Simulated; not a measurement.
# Zn2PdAu: the cost of one run

Program: an electronic-structure code. Level of theory: DFT PBE, scalar-relativistic, plane waves, PAW. These are calculated values, not measurements.

## Step 1: The structure to begin with

It takes space group P4/mmm (No. 123, tetragonal). The conventional cell has a = 3.095 Å, b = 3.095 Å, c = 6.197 Å, α = 90.00°, β = 90.00°, γ = 90.00°. Around Zn (site symmetry 4mm) lie 4 Pd at 2.64 Å and 4 Au at 2.73 Å and 1 Zn at 2.94 Å. Pd (site symmetry 4/mmm) has 8 Zn at 2.64 Å as nearest neighbours. Au (site symmetry 4/mmm) has 8 Zn at 2.73 Å and 4 Au at 3.10 Å and 2 Pd at 3.10 Å as nearest neighbours.

Coordinates:

```
CELL_PARAMETERS angstrom
3.09544 0.00000 0.00000
0.00000 3.09544 0.00000
0.00000 0.00000 6.19672
ATOMIC_POSITIONS crystal
Zn 0.50000 0.50000 0.26257
Zn 0.50000 0.50000 0.73743
Pd 0.00000 0.00000 0.50000
Au 0.00000 0.00000 0.00000
```

The structure comes from the Materials Project (structure only).

## Step 2: A distortion of lower symmetry

What differs from the listed cell: strain xx, yy, zz, yz, xz, xy = +0.9, +0.9, +3.9, -0.2, -0.2, +0.5 %; atoms moved by 0.25 Å root mean square, at most 0.29 Å.

File input.yaml:

```yaml
crystal:
  lattice:
    - [3.1232100822, 0.0139604522, -0.0072433388]
    - [0.0139604522, 3.1232100822, -0.0072433388]
    - [-0.0145003151, -0.0145003151, 6.4382018875]
  atoms:
    - { symbol: Zn, position: [0.4413316711, 0.5109793591, 0.2272682402] }
    - { symbol: Zn, position: [0.4890206409, 0.5586683289, 0.7727317598] }
    - { symbol: Pd, position: [0.0669372288, -0.0669372288, 0.5] }
    - { symbol: Au, position: [0.0027104593, -0.0027104593, 0.0] }
basis:
  ecutwfc: 420
kpoints:
  mp_grid: { grid: [12, 12, 6] }
hamiltonian:
  xc: pbe
scf:
  occupations: { method: gaussian, width: 0.1 }
output:
  forces: true
  stress: true
  eigenvalues: true
  populations: true
```

Q: Estimate wall time and peak memory on 1 thread of an Arm CPU, shared host.

About 71 s, with a peak of 0.62 GiB.
